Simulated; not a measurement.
**Cn in [Rn] 5f14 6d10 7s2: an all-electron calculation**

Aim: the levels, the sizes of the orbitals and the parts of the energy of neutral copernicium.

Program: a radial shooting solver on a logarithmic mesh, Libxc functionals. Level of theory: Dirac Kohn-Sham, PBE, spin-unpolarised, spherical densities, point nucleus. These are calculated values, not measurements, unless marked.

### Step 1. The atom as given

| Item | Value |
| --- | --- |
| element | copernicium (Z = 112) |
| charge | 0 |
| electrons | 112 |
| configuration | [Rn] 5f14 6d10 7s2 |

Outer shells as boxes (Hund's rule):

Cn
```
[Rn] core
5f [↑↓][↑↓][↑↓][↑↓][↑↓][↑↓][↑↓]
6d [↑↓][↑↓][↑↓][↑↓][↑↓]
7s [↑↓]
```

In the logs a row gives level, spin channel, occupation and eigenvalue; Etot, Ekin, Encl (electron-nucleus), Eh (Hartree) and Exc are energies, all in hartree; err is the last residual, it the number of iterations.

### Step 2. The run

The run's settings:

```text
Z 112
configuration [Rn] 5f14 6d10 7s2 7p0 6f0 7d0
relativity Dirac
functional pbe,pbe
spin unpolarised
j_filling energy
nucleus point
c 137.035999084
```

What it wrote:

```text
1s1/2   1   2.0000       -7091.25425039
2s1/2   1   2.0000       -1441.06997485
2p1/2   1   2.0000       -1394.99311384
2p3/2   1   4.0000        -994.12311325
3s1/2   1   2.0000        -385.41654433
3p1/2   1   2.0000        -365.18222584
3p3/2   1   4.0000        -268.22175970
3d3/2   1   4.0000        -240.15288011
3d5/2   1   6.0000        -223.71359710
4s1/2   1   2.0000        -109.79449126
4p1/2   1   2.0000        -100.33243708
4p3/2   1   4.0000         -72.72782491
4d3/2   1   4.0000         -59.08922139
4d5/2   1   6.0000         -54.66655891
4f5/2   1   6.0000         -36.76800619
4f7/2   1   8.0000         -35.46797504
5s1/2   1   2.0000         -28.29395854
5p1/2   1   2.0000         -24.16402955
5p3/2   1   4.0000         -16.27878080
5d3/2   1   4.0000         -10.57226305
5d5/2   1   6.0000          -9.46540008
5f5/2   1   6.0000          -2.75195111
5f7/2   1   8.0000          -2.52022650
6s1/2   1   2.0000          -5.00367101
6p1/2   1   2.0000          -3.54584834
6p3/2   1   4.0000          -1.92377520
6d3/2   1   4.0000          -0.37023617
6d5/2   1   6.0000          -0.25397628
7s1/2   1   2.0000          -0.34917757
7p1/2   1   0.0000          -0.09929250
7p3/2   1   0.0000          -0.02108926
6f5/2   1   0.0000           0.00026860
6f7/2   1   0.0000           0.00026860
7d3/2   1   0.0000           0.00018135
7d5/2   1   0.0000           0.00018135
Etot -47524.44095812068
Ekin 69635.77298430385
Encl -133373.45666362607
Eh 16919.836841939476
Exc -706.5941207379376
err 4.4374675801843e-10
it 15
```

### Step 3. Orbitals and density

From the orbitals of this run (lengths in bohr):

```csv
level,occupation,energy (eV),<r>,outermost maximum (interpolated),90 % within,nodes
1s1/2,2,-192963,0.009718,0.00519,0.0186,0
2s1/2,2,-39214,0.03995,0.0344,0.0647,1
2p1/2,2,-37960,0.03114,0.0225,0.0548,0
2p3/2,4,-27051,0.04462,0.0346,0.0728,0
3s1/2,2,-10487.7,0.1062,0.0992,0.158,2
3p1/2,2,-9937.1,0.09848,0.0905,0.151,1
3p3/2,4,-7298.7,0.1225,0.114,0.184,1
3d3/2,4,-6534.9,0.1044,0.0861,0.163,0
3d5/2,6,-6087.6,0.1109,0.0918,0.171,0
4s1/2,2,-2987.7,0.2281,0.220,0.327,3
4p1/2,2,-2730.2,0.2243,0.215,0.326,2
4p3/2,4,-1979.0,0.2682,0.258,0.387,2
4d3/2,4,-1607.9,0.2596,0.244,0.383,1
4d5/2,6,-1487.6,0.2711,0.255,0.399,1
4f5/2,6,-1000.5,0.2504,0.208,0.381,0
4f7/2,8,-965.13,0.2558,0.213,0.388,0
5s1/2,2,-769.92,0.4519,0.439,0.636,4
5p1/2,2,-657.54,0.4606,0.444,0.653,3
5p3/2,4,-442.97,0.5468,0.525,0.774,3
5d3/2,4,-287.69,0.5785,0.542,0.833,2
5d5/2,6,-257.57,0.6042,0.565,0.870,2
6s1/2,2,-136.16,0.9260,0.871,1.30,5
6p1/2,2,-96.487,0.9929,0.917,1.41,4
5f5/2,6,-74.884,0.7034,0.608,1.06,1
5f7/2,8,-68.579,0.7205,0.621,1.09,1
6p3/2,4,-52.349,1.233,1.11,1.76,4
6d3/2,4,-10.075,1.668,1.35,2.54,3
7s1/2,2,-9.502,2.444,2.06,3.60,6
6d5/2,6,-6.911,1.829,1.44,2.82,3
7p1/2,0,-2.702,3.341,2.55,5.21,5
```

Radial density 4πr²ρ:

| r (bohr) | 4πr²ρ (e/bohr) |
| --- | --- |
| 0.000616 | 49.30 |
| 0.00100 | 79.05 |
| 0.00162 | 119.2 |
| 0.00264 | 165.5 |
| 0.00427 | 199.9 |
| 0.00690 | 200.2 |
| 0.0112 | 173.2 |
| 0.0182 | 184.0 |
| 0.0296 | 226.9 |
| 0.0478 | 192.7 |
| 0.0779 | 223.2 |
| 0.126 | 180.7 |
| 0.203 | 180.0 |
| 0.331 | 91.99 |
| 0.536 | 73.19 |
| 0.873 | 33.38 |
| 1.41 | 13.92 |
| 2.30 | 4.263 |
| 3.71 | 0.5666 |

Radial Coulomb (F) and exchange (G) integrals, eV:

```
integral        shells   value
      F0  6d5/2, 6d5/2  13.533
      F2  6d5/2, 6d5/2   7.035
      F4  6d5/2, 6d5/2   4.658
      F0  6d5/2, 7s1/2  11.259
      G2  6d5/2, 7s1/2   4.248
      F0  6d5/2, 6d3/2  14.122
      F2  6d5/2, 6d3/2   7.342
      F4  6d5/2, 6d3/2   4.867
      G0  6d5/2, 6d3/2  13.935
      G2  6d5/2, 6d3/2   7.295
```

X-ray form factor f at sin θ/λ (1/Å): 0.05: 110.60, 0.15: 101.73, 0.25: 90.73, 0.4: 76.64, 0.6: 62.57, 1: 44.71, 1.5: 32.82.

### Step 4. What came out

```
                        quantity                   value
                    total energy     -47524.4410 hartree
exchange-correlation share of it                  1.49 %
                            −T/E                  1.4653
          highest occupied level        6d5/2, -6.911 eV
    most extended occupied level  7s1/2, <r> = 2.44 bohr
 radius at density 0.001 e/bohr³               4.31 bohr
    maxima of the radial density                       5
```

The radial density shows 5 maxima for 7 occupied principal shells; where shells overlap, one shows as a shoulder or not at all. Relativity lifts −T/E to 1.465. No measured value stands beside this run: past hassium the ground configuration itself is only predicted.

Cost: the run behind this took 0.29 s of wall time on one thread (processor not recorded).
